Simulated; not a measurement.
# Sc2AlN3: one candidate of a structure search, part 3 of 4

Where does this trial cell of Sc2AlN3 go when cell and atoms are let free, and does the end survive a random kick?

DFT PBE, scalar-relativistic, plane waves, PAW. Earlier steps stand in the parts before.

## (4) Final relaxation

The end of the coarse run is made exact in the group found at a tolerance of 0.06 Å and reduced to its primitive cell.

Contents of input.yaml:

```yaml
crystal:
  lattice:
    - [-1.5632027933, 1.5632027933, 6.5374151722]
    - [1.5632027933, -1.5632027933, 6.5374151722]
    - [1.5632027933, 1.5632027933, -6.5374151722]
  atoms:
    - { symbol: Sc, position: [0.8376714138, 0.8376714138, 0.0] }
    - { symbol: Sc, position: [0.1623285862, 0.1623285862, 0.0] }
    - { symbol: Al, position: [0.5, 0.5, 0.0] }
    - { symbol: "N", position: [0.659192664, 0.659192664, 0.0] }
    - { symbol: "N", position: [0.0, 0.0, 0.0] }
    - { symbol: "N", position: [0.340807336, 0.340807336, 0.0] }
basis:
  ecutwfc: 420
kpoints:
  mp_grid: { grid: [16, 16, 16] }
hamiltonian:
  xc: pbe
scf:
  occupations: { method: gaussian, width: 0.02 }
output:
  forces: true
  stress: true
  eigenvalues: true
  write_density: true
  write_potential: true
  elf: true
  volumetric_format: npy
relax:
  adjacent_minimum: "off"
  f_tol: 0.01
  max_steps: 80
  cell: { stress_tol: 0.05 }
```

Command:

```sh
> dft run input.yaml --threads 1 --pin off --max-ram 2560MiB --backend cpu --events-out ev --progress --plain --runs-dir out
```

What it wrote:

```text
Warning: RAYON_NUM_THREADS=1 ignored (pool sized by the plan → 1); use --threads N
basis.fft_grid_basis auto: the FFT boxes are laid along the combinations [[1, -1, 0], [0, 1, 0], [1, 0, 1]] of the cell's own vectors, 4.421, 6.901 and 3.126 Å long. The dense box has 30×48×24 points. Along the cell's own vectors, as sized, it would have 48×48×48, 3.20 times as many. Of the 16 symmetry operations that the crystal satisfies within crystal.symmetry.tolerance (time reversal apart; of a slab, those that keep its plane) the dense box along the cell's own vectors carries 16, and the one as laid loses 14 of those. basis.fft_grid_basis: typed keeps the cell's own vectors: state it where this run's energies or levels are differenced outside the engine with another run's, or held beside a run that keeps those vectors. Those combinations have planes normal to reciprocal vector 3, as the cell's own vectors have. Each planar average written beside output.write_density, output.write_potential has a row for each plane of the box: 24. The volumetric files lie along those combinations, not along the cell's own vectors: a cube or XSF file states them, and fields.json those of NumPy files.
Engine: dft, x86_64-unknown-linux-gnu
Pseudopotentials: kind: paw
Pseudopotential: Sc, paw, valence charge 11, recommended cutoff 420 eV (normal), Sc.paw
Pseudopotential: Al, paw, valence charge 3, recommended cutoff 420 eV (normal), Al.paw
Pseudopotential: N, paw, valence charge 5, recommended cutoff 420 eV (normal), N.paw
Functional definition: PBE
  parameter kappa = 0.804
  parameter beta = 0.06672455060314922
  exchange = pbe_x(kappa = kappa, mu = beta*pi^2/3)
  correlation = pbe_c(beta = beta)
Crystal: 6 atoms, lattice volume = 63.899 Å³
Basis set: ecut = 420 eV, 1273 PW (Γ), FFT grids on a1−a2, a2, a1+a3, exchange–correlation on 60×96×48 points (8 copies of the dense FFT grid, shifted against one another)
Bands: 26, of which v1, the nominal top of the filled ones, is band 20 counted from 1 (19 counted from 0)
Symmetry: 16 space group operations
Space group: I4/mmm (ITA 139), of the structure as read, at distance tolerance 4.0e-5 Å
k-points: 349 of 4096
Non-local potential: Sc, projectors of the file, l = 0: 3, l = 1: 2, l = 2: 3, l = 3: 1
Non-local potential: Al, projectors of the file, l = 0: 2, l = 1: 2, l = 2: 1
Non-local potential: N, projectors of the file, l = 0: 2, l = 1: 2, l = 2: 1
PAW form: soft (Blöchl's): semilocal exchange-correlation on the pseudo side does not see the compensation charge
PAW one-centre angular grid: Sc, 590 points (default); XC on 64 Gauss nodes
PAW one-centre angular grid: Al, 110 points (default); XC on 64 Gauss nodes
PAW one-centre angular grid: N, 110 points (default); XC on 64 Gauss nodes
Initial density: superposition of atomic densities (neutral atoms: chi_scale 0, normalization atom), corrected by the library's trained network
Initial wavefunctions: pseudopotential atomic-orbital guess
Functional: x = pbe(κ = 0.804, μ = 0.2195149727645171), c = pbe(β = 0.06672455060314922)
SCF iter   1: F=—  HF=-5970.454474 eV  |F-HF|=—  |Δ(HF+E_count)|=         —  Δρ=2.64e-3  dr2=3.24e-3  ethr=1.77e-3  ⟨swp⟩=5.8  Hψ=40072  notcnv=0
preconditioner: auto → Resta (q_TF=auto, 2.523 Å⁻¹)  ε∞=3.8  [insulator: Δε(μ)=0.332 eV  Ē_g=16.537 eV  σ=0.020 eV  W_gap=1.00  n_scr=20 (ndim 8)  ℏωp=27.9 eV  f_vac=0.000  D(μ)=0.00/eV (n_scr^D=0)  ε∞_Penn≈3.8]
SCF iter   2: F=—  HF=-5970.453330 eV  |F-HF|=—  |Δ(HF+E_count)|=   1.14e-3  Δρ=1.39e-3  dr2=7.37e-4  ethr=8.09e-6  ⟨swp⟩=2.2  Hψ=15410  notcnv=0  defer=191
SCF iter   3: F=—  HF=-5970.453294 eV  |F-HF|=—  |Δ(HF+E_count)|=   3.60e-5  Δρ=5.52e-4  dr2=1.91e-4  ethr=1.84e-6  ⟨swp⟩=2.0  Hψ=11159  notcnv=0  defer=191
SCF iter   4: F=—  HF=-5970.453269 eV  |F-HF|=—  |Δ(HF+E_count)|=   2.55e-5  Δρ=1.10e-4  dr2=7.04e-6  ethr=4.78e-7  ⟨swp⟩=2.0  Hψ=12535  notcnv=0  defer=191
SCF iter   5: F=—  HF=-5970.453415 eV  |F-HF|=—  |Δ(HF+E_count)|=   1.46e-4  Δρ=7.09e-5  dr2=2.97e-6  ethr=1.76e-8  ⟨swp⟩=2.0  Hψ=13981  notcnv=0  defer=191
SCF iter   6: F=-5970.453414 eV  HF=-5970.453414 eV  |F-HF|=4.83e-9  |Δ(HF+E_count)|=   4.39e-7  Δρ=1.64e-5  dr2=9.12e-8  ethr=2.50e-10  ⟨swp⟩=9.0  Hψ=56123  notcnv=0
SCF 1 converged in 6 iterations: F = -5970.453414 eV  dr2 = 9.12e-8
relax step   1: F+E_penalty+E_count = -5970.45341434 eV  Δ(F+E_penalty+E_count) = +0.000e0 eV  max|allowed force component| = 1.708e-2 eV/Å  Δτ_max = 0.0000 Å  P = -0.351 GPa  Ω = 63.899 Å³  (6 SCF iters, dr2 threshold 1.00e-7 eV, accepted)
Crystal: 6 atoms, lattice volume = 63.795 Å³
Initial density: handed on by an earlier stage of this run
Initial wavefunctions: those handed on with the density
iter 1 solved again at ethr=3.71e-7 eV; its pass at ethr=3.10e-3 eV (dr2=1.48e-4 eV) is discarded
SCF iter   1: F=—  HF=-5970.453746 eV  |F-HF|=—  |Δ(HF+E_count)|=         —  Δρ=3.15e-4  dr2=1.49e-4  ethr=3.71e-7  ⟨swp⟩=1.3  Hψ=45454  notcnv=0
preconditioner: auto → Resta (q_TF=auto, 2.524 Å⁻¹)  ε∞=3.8  [insulator: Δε(μ)=0.315 eV  Ē_g=16.537 eV  σ=0.020 eV  W_gap=1.00  n_scr=20 (ndim 8)  ℏωp=27.9 eV  f_vac=0.000  D(μ)=0.00/eV (n_scr^D=0)  ε∞_Penn≈3.8]
SCF iter   2: F=—  HF=-5970.453857 eV  |F-HF|=—  |Δ(HF+E_count)|=   1.11e-4  Δρ=1.18e-4  dr2=1.52e-5  ethr=3.71e-7  ⟨swp⟩=2.0  Hψ=11842  notcnv=0
SCF iter   3: F=—  HF=-5970.453854 eV  |F-HF|=—  |Δ(HF+E_count)|=   3.35e-6  Δρ=5.60e-5  dr2=2.56e-6  ethr=3.79e-8  ⟨swp⟩=2.0  Hψ=12318  notcnv=0
SCF iter   4: F=-5970.453853 eV  HF=-5970.453853 eV  |F-HF|=1.20e-8  |Δ(HF+E_count)|=   4.69e-7  Δρ=1.89e-5  dr2=1.13e-7  ethr=8.14e-10  ⟨swp⟩=5.9  Hψ=53448  notcnv=0
SCF 2 converged in 4 iterations: F = -5970.453853 eV  dr2 = 1.13e-7
relax step   2: F+E_penalty+E_count = -5970.45385310 eV  Δ(F+E_penalty+E_count) = -4.388e-4 eV  max|allowed force component| = 3.248e-3 eV/Å  Δτ_max = 0.0012 Å  P = -0.030 GPa  Ω = 63.795 Å³  energy of the carried Pulay correction = +2.905e-4 eV  (4 SCF iters, dr2 threshold 3.26e-7 eV, accepted)
Initial wavefunctions: pseudopotential atomic-orbital guess (no wavefunctions were taken with the density)
iter 1 solved again at ethr=3.65e-9 eV; its pass at ethr=3.10e-3 eV (dr2=1.46e-6 eV) is discarded
SCF iter   1: F=—  HF=-5970.453411 eV  |F-HF|=—  |Δ(HF+E_count)|=         —  Δρ=2.30e-5  dr2=1.34e-7  ethr=3.65e-9  ⟨swp⟩=3.4  Hψ=66546  notcnv=0
preconditioner: auto → Resta (q_TF=auto, 2.524 Å⁻¹)  ε∞=3.8  [insulator: Δε(μ)=0.314 eV  Ē_g=16.537 eV  σ=0.020 eV  W_gap=1.00  n_scr=20 (ndim 8)  ℏωp=27.9 eV  f_vac=0.000  D(μ)=0.00/eV (n_scr^D=0)  ε∞_Penn≈3.8]
SCF iter   2: F=—  HF=-5970.453554 eV  |F-HF|=—  |Δ(HF+E_count)|=   1.43e-4  Δρ=1.23e-5  dr2=6.41e-8  ethr=3.35e-10  ⟨swp⟩=2.0  Hψ=16054  notcnv=0
SCF iter   3: F=—  HF=-5970.453554 eV  |F-HF|=—  |Δ(HF+E_count)|=   1.27e-8  Δρ=6.22e-6  dr2=1.44e-8  ethr=1.60e-10  ⟨swp⟩=2.1  Hψ=11318  notcnv=0
SCF iter   4: F=—  HF=-5970.453554 eV  |F-HF|=—  |Δ(HF+E_count)|=   5.78e-9  Δρ=2.16e-6  dr2=2.49e-9  ethr=3.59e-11  ⟨swp⟩=2.0  Hψ=13172  notcnv=0
SCF iter   5: F=—  HF=-5970.453554 eV  |F-HF|=—  |Δ(HF+E_count)|=  2.29e-10  Δρ=6.32e-7  dr2=1.76e-10  ethr=6.21e-12  ⟨swp⟩=2.0  Hψ=12992  notcnv=0
SCF iter   6: F=—  HF=-5970.453554 eV  |F-HF|=—  |Δ(HF+E_count)|=  8.91e-11  Δρ=3.53e-7  dr2=8.32e-11  ethr=1.00e-12  ⟨swp⟩=5.1  Hψ=35270  notcnv=0
SCF iter   7: F=-5970.453554 eV  HF=-5970.453554 eV  |F-HF|=1.82e-12  |Δ(HF+E_count)|=  9.09e-12  Δρ=5.34e-8  dr2=1.10e-12  ethr=1.00e-12  ⟨swp⟩=5.0  Hψ=34451  notcnv=0
SCF 3 converged in 7 iterations: F = -5970.453554 eV  dr2 = 1.10e-12
relax step   3: F+E_penalty+E_count = -5970.45355442 eV  Δ(F+E_penalty+E_count) = +2.987e-4 eV  max|allowed force component| = 3.169e-3 eV/Å  Δτ_max = 0.0000 Å  P = -0.037 GPa  Ω = 63.795 Å³  stress off target by 4.12e-2 GPa  SCF on the basis re-selected at this cell (its energy is not comparable with the rows above)  (7 SCF iters)
basis re-selected at this cell: Δ(F+E_penalty+E_count) = +2.987e-4 eV, ΔP = -0.007 GPa vs the last step (what re-selecting the basis moved, of the pressure what is left beyond the Pulay correction that the steps carried, after the strain that the cell walked since its last selection, with what the two solves' SCF thresholds leave and, on support functions, any second-order correction that the steps lacked; it is no measure of the basis error at this ecutwfc). This SCF's stress stands 4.12e-2 GPa from its target on what of the cell is left free (relax.cell.stress_tol is 5.00e-2 GPa) and its largest allowed force component is 3.17e-3 eV/Å (relax.f_tol is 1.00e-2 eV/Å): within both
SCF converged after 7 iterations
Free energy (F): -5970.453554 eV
Harris-Foulkes:  -5970.453554 eV  (|F-HF|=1.82e-12)
Internal energy: -5970.453554 eV  (E = F + TS)
E sigma→0 (E₀):  -5970.453554 eV
Fermi energy:    12.111712 eV
--- Per-component energies (eV) ---
  E_band       = -167.201201
  E_kinetic    = 949.225266
  E_local      = -2035.164446  (includes V_loc(G=0)·N_el)
  E_nonlocal   = 303.886608
  E_hartree    = 715.247641
  E_xc         = -436.024504
  E_vxc        = -526.485682  (∫ρ·V_xc dr)
  E_paw        = -2757.433650  (= ΣΔE_a)
  E_vpaw       = -289.158509  (= ΣTr[D̂ρ^β])
  E_aug_tail   = 0.000291  (compensation charges beyond the density's cutoff)
  E_ewald      = -2710.190760
  E_smearing   = -0.000000  (= −TS)
  E_closure    = 0.000000  (closes the sum)
  Σ components = -5970.453554   (vs F -5970.453554, Δ=0.00e0)
--- Forces (eV/Å), atoms counted from 1 ---
  atom   1  Sc    -0.00000000    -0.00000000    -0.00072933
  atom   2  Sc     0.00000000    -0.00000000     0.00072933
  atom   3  Al    -0.00000000    -0.00000000    -0.00000000
  atom   4  N      0.00000000     0.00000000     0.00316880
  atom   5  N      0.00000000     0.00000000    -0.00000000
  atom   6  N     -0.00000000    -0.00000000    -0.00316880
  max |Σ_I F_I| component: 3.90e-18 eV/Å
--- Stress (GPa, compression-positive) ---
       -0.035126       0.000000       0.000000
        0.000000      -0.035126       0.000000
        0.000000       0.000000      -0.041193
  P = ⅓ Tr σ = -0.0371 GPa (-0.371 kbar)
--- Band table (eV; the first three rows and the last of 349) ---
  k-point 0: bands = ["-36.1643", "-36.1006", "-15.0707", "-14.7541", "-14.6951", "-14.6951", "-14.5974", "-14.5974", "-3.1149", "-1.5931", "-1.1139", "7.4358", "7.7421", "9.7795", "9.7795", "11.1944", "11.1944", "11.7841", "11.9544", "11.9544", "12.3933", "13.3164", "15.0953", "15.0953", "15.2918", "16.0592"]
  k-point 1: bands = ["-36.1601", "-36.0987", "-15.0647", "-14.7811", "-14.7090", "-14.6832", "-14.6188", "-14.6088", "-3.0275", "-1.5196", "-1.0625", "7.4605", "7.5357", "9.5490", "9.8898", "10.8103", "10.8105", "11.3779", "11.6665", "11.7737", "12.9276", "13.7168", "14.9711", "15.3065", "15.5023", "16.3376"]
  k-point 2: bands = ["-36.1479", "-36.0933", "-15.0490", "-14.8316", "-14.7485", "-14.6750", "-14.6733", "-14.6411", "-2.7822", "-1.3294", "-0.9299", "7.1072", "7.5269", "9.0104", "9.9485", "10.0294", "10.2659", "10.4026", "11.4003", "11.4635", "13.8983", "14.5665", "14.6363", "15.8108", "15.9732", "16.5622"]
  k-point 348: bands = ["-36.1637", "-36.1012", "-15.0318", "-14.7966", "-14.6963", "-14.6963", "-14.5961", "-14.5961", "-2.7574", "-2.0680", "-1.1148", "7.6636", "9.1531", "9.5305", "9.8447", "9.8447", "11.3930", "11.3930", "11.4675", "11.4675", "12.2682", "13.5285", "15.6371", "15.9655", "15.9655", "16.0765"]
--- Relaxed structure (2 steps of the walk, 2 accepted, 1 SCFs on fresh bases) ---
  F+E_penalty+E_count = -5970.45355442 eV   max|allowed force component| = 3.169e-3 eV/Å   (the final SCF, on the basis selected at the relaxed cell)
  cell:  # Å, volume = 63.7947 Å³
    - [-1.5624051623577282, 1.5624051623577282, 6.5333702129317235]
    - [1.5624051623577282, -1.5624051623577282, 6.5333702129317235]
    - [1.5624051623577282, 1.5624051623577282, -6.5333702129317235]
  atoms:
    - { symbol: Sc, position: [0.8375762171288043, 0.8375762171288043, 7.379412284517047e-36] }
    - { symbol: Sc, position: [0.1624237828711958, 0.1624237828711958, 2.5667520989624516e-36] }
    - { symbol: Al, position: [0.49999999999999994, 0.49999999999999994, -5.133504197924904e-36] }
    - { symbol: N, position: [0.6592194663386302, 0.6592194663386302, 2.5667520989624513e-36] }
    - { symbol: N, position: [-2.6469631020550276e-36, -8.261733318535391e-36, -1.0908696420590418e-35] }
    - { symbol: N, position: [0.3407805336613698, 0.3407805336613698, 3.529284136073371e-36] }
```

Wall time 45 s (1 thread of AMD EPYC 9R45 (Zen 5), shared host); peak memory 0.76 GiB.

Relaxation path:

| step | energy from step 1 (eV/cell) | largest force component (eV/Å) | pressure (GPa) | volume (Å³) |
| --- | --- | --- | --- | --- |
| 1 | 0.0000 | 0.0171 | -0.35 | 63.90 |
| 2 | -0.0004 | 0.0032 | -0.03 | 63.79 |
| 3 | -0.0001 | 0.0032 | -0.04 | 63.79 |

Step 1 is the start. Step 3 repeats the geometry before it on a plane-wave basis chosen anew for that cell, so its energy need not be comparable with the rows above.

Lengths and angles in the start's conventional setting:

|  | before | after | change |
| --- | --- | --- | --- |
| a (Å) | 3.126 | 3.125 | -0.1 % |
| b (Å) | 3.126 | 3.125 | -0.1 % |
| c (Å) | 13.075 | 13.067 | -0.1 % |
| volume (Å³/atom) | 10.65 | 10.63 | -0.2 % |
| shortest distance (Å) | 2.081 | 2.080 | 0.0 % |
| space group (0.01 Å) | I4/mmm | I4/mmm | same |

Forces and stress were held to the start's 16 operations: a distortion of lower symmetry was not tested.

The maps below are laid out on this run's own conventional cell (a, b, c = 3.125, 3.125, 13.067 Å).

Density in a lattice plane of the grid's cell (edges 3.12 and 13.07 Å, at 0.000 of the third edge), which holds Sc and Al and N.

Ten even steps from ' ' (0.05 e/Å³) to '@' (7.29 e/Å³):
```
::          
..          
@@++      ++
**::      ::
            
::..      ..
==::      ::
..          
            
            
            
..          
==::      ::
::..      ..
            
**::      ::
@@++      ++
..          
::          
==::      ::
```
Columns run along the first of these edges and rows up along the second, over one cell in 6 and 20 even steps from the bottom left corner. Atoms in the plane (fractional): Sc at (0.00, 0.84), Sc at (0.00, 0.16), Al at (0.00, 0.50), N at (0.00, 0.66), N at (0.00, 0.00), N at (0.00, 0.34).

ELF in the same plane.

Values, 12 rows by 6 columns:
```
0.27 0.18 0.09 0.07 0.09 0.18
0.05 0.70 0.12 0.12 0.12 0.70
0.13 0.14 0.11 0.09 0.11 0.14
0.08 0.77 0.63 0.12 0.63 0.77
0.79 0.63 0.21 0.07 0.21 0.63
0.06 0.02 0.19 0.15 0.19 0.02
0.79 0.63 0.21 0.07 0.21 0.63
0.08 0.77 0.63 0.12 0.63 0.77
0.13 0.14 0.11 0.09 0.11 0.14
0.05 0.70 0.12 0.12 0.12 0.70
0.27 0.18 0.09 0.07 0.09 0.18
0.01 0.71 0.58 0.15 0.58 0.71
```
Columns run along the first of these edges and rows up along the second, over one cell in 6 and 12 even steps from the bottom left corner. Atoms in the plane (fractional): Sc at (0.00, 0.84), Sc at (0.00, 0.16), Al at (0.00, 0.50), N at (0.00, 0.66), N at (0.00, 0.00), N at (0.00, 0.34).

Both are smooth fields of the valence electrons: close to the nuclei they are not physical.

Maxima of ELF outside the ion cores: 0.84 in the shell around N, 0.6 Å from N.

## (5) Kick test: the unmoved cell on a coarse mesh

Contents of input.yaml:

```yaml
crystal:
  lattice:
    - [0.0, -3.1248103247, 0.0]
    - [6.2496206494, 0.0, 0.0]
    - [-1.5624051624, 1.5624051624, 6.5333702129]
  atoms:
    - { symbol: Sc, position: [0.8375762171, 0.4187881086, 0.6751524343] }
    - { symbol: Sc, position: [0.8375762171, 0.9187881086, 0.6751524343] }
    - { symbol: Sc, position: [0.1624237829, 0.0812118914, 0.3248475657] }
    - { symbol: Sc, position: [0.1624237829, 0.5812118914, 0.3248475657] }
    - { symbol: Al, position: [0.5, 0.25, 1.0] }
    - { symbol: Al, position: [0.5, 0.75, 1.0] }
    - { symbol: "N", position: [0.6592194663, 0.3296097332, 0.3184389327] }
    - { symbol: "N", position: [0.6592194663, 0.8296097332, 0.3184389327] }
    - { symbol: "N", position: [0.0, 0.5, 1.0] }
    - { symbol: "N", position: [0.0, 0.0, 0.0] }
    - { symbol: "N", position: [0.3407805337, 0.1703902668, 0.6815610673] }
    - { symbol: "N", position: [0.3407805337, 0.6703902668, 0.6815610673] }
basis:
  ecutwfc: 420
kpoints:
  mp_grid: { grid: [4, 2, 4] }
hamiltonian:
  xc: pbe
scf:
  occupations: { method: gaussian, width: 0.1 }
  lower_state_search: "off"
output:
  forces: true
  stress: true
  eigenvalues: true
```

Command:

```sh
> dft run input.yaml --threads 1 --pin off --max-ram 2560MiB --backend cpu --events-out ev --progress --plain --runs-dir out
```

What it wrote (excerpt; [...] marks lines left out):

```text
Warning: RAYON_NUM_THREADS=1 ignored (pool sized by the plan → 1); use --threads N
[...]
[... 5 set-up lines as earlier in the session ...]
[...]
Crystal: 12 atoms, lattice volume = 127.589 Å³
[...]
  atom   5  Al     0.00000000     0.00000000     0.00000000
  atom   6  Al     0.00000000     0.00000000     0.00000000
  atom   7  N      0.00000012     0.00000000     0.00648641
  atom   8  N      0.00000012     0.00000000     0.00648641
[...]
--- Stress (GPa, compression-positive) ---
        0.705214       0.000000      -0.000002
        0.000000       0.705212      -0.000000
       -0.000002      -0.000000      -0.544844
  P = ⅓ Tr σ = 0.2885 GPa (2.885 kbar)
--- Band table (eV; the first three rows and the last of 14) ---
[...]
```

Run time: 2.6 s. Hardware: 1 thread of AMD EPYC 9R45 (Zen 5), shared host; peak memory 0.45 GiB.

The cell holds 12 atoms, 2 times the relaxed one.

(Part 3 of 4 ends here.)
